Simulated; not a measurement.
# Cs2TiBr6: the cost of one run

Method: DFT PBE, scalar-relativistic, plane waves, PAW.

### Step 1. Starting point

Symmetry: Fm-3m, No. 225, cubic system. Conventional cell: a = 10.650 Å, b = 10.650 Å, c = 10.650 Å, α = 90.00°, β = 90.00°, γ = 90.00°. Around Cs (site symmetry -43m) lie 12 Br at 3.77 Å. Ti (site symmetry m-3m) has 6 Br at 2.45 Å as nearest neighbours. Br (site symmetry 4mm) has 1 Ti at 2.45 Å as nearest neighbours.

Structure file:

```cif
data_structure
_symmetry_space_group_name_H-M 'P 1'
_symmetry_Int_Tables_number 1
_cell_length_a 7.5307
_cell_length_b 7.5307
_cell_length_c 7.5307
_cell_angle_alpha 60.000
_cell_angle_beta 60.000
_cell_angle_gamma 60.000
_cell_volume 301.99
loop_
_atom_site_label
_atom_site_type_symbol
_atom_site_fract_x
_atom_site_fract_y
_atom_site_fract_z
_atom_site_occupancy
Cs1 Cs 0.25000 0.25000 0.25000 1
Cs2 Cs 0.75000 0.75000 0.75000 1
Ti1 Ti 0.00000 0.00000 0.00000 1
Br1 Br 0.77000 0.23000 0.23000 1
Br2 Br 0.23000 0.77000 0.23000 1
Br3 Br 0.23000 0.77000 0.77000 1
Br4 Br 0.77000 0.23000 0.77000 1
Br5 Br 0.23000 0.23000 0.77000 1
Br6 Br 0.77000 0.77000 0.23000 1
```

(A quick probe on a coarse mesh, which set the mesh and smearing, is not shown.)

### Step 3. Coarse relaxation

Contents of input.yaml:

```yaml
crystal:
  lattice:
    - [0.0, 5.325, 5.325]
    - [5.325, 0.0, 5.325]
    - [5.325, 5.325, 0.0]
  atoms:
    - { symbol: Cs, position: [0.25, 0.25, 0.25] }
    - { symbol: Cs, position: [0.75, 0.75, 0.75] }
    - { symbol: Ti, position: [0.0, 0.0, 0.0] }
    - { symbol: Br, position: [0.77, 0.23, 0.23] }
    - { symbol: Br, position: [0.23, 0.77, 0.23] }
    - { symbol: Br, position: [0.23, 0.77, 0.77] }
    - { symbol: Br, position: [0.77, 0.23, 0.77] }
    - { symbol: Br, position: [0.23, 0.23, 0.77] }
    - { symbol: Br, position: [0.77, 0.77, 0.23] }
basis:
  ecutwfc: 420
kpoints:
  mp_grid: { grid: [4, 4, 4] }
hamiltonian:
  xc: pbe
scf:
  occupations: { method: gaussian, width: 0.1 }
output:
  forces: true
  stress: true
  eigenvalues: true
relax:
  adjacent_minimum: "off"
  f_tol: 0.05
  max_steps: 80
  cell: { stress_tol: 0.5 }
```

Command:

```sh
$ dft run input.yaml --threads 4 --pin off --max-ram 10240MiB --backend cpu --events-out ev --progress --plain --runs-dir out
```

What time and memory should one allow on 4 threads of Intel Xeon Platinum 8488C (Sapphire Rapids), shared host?

About 9.2 s, with a peak of 0.85 GiB.
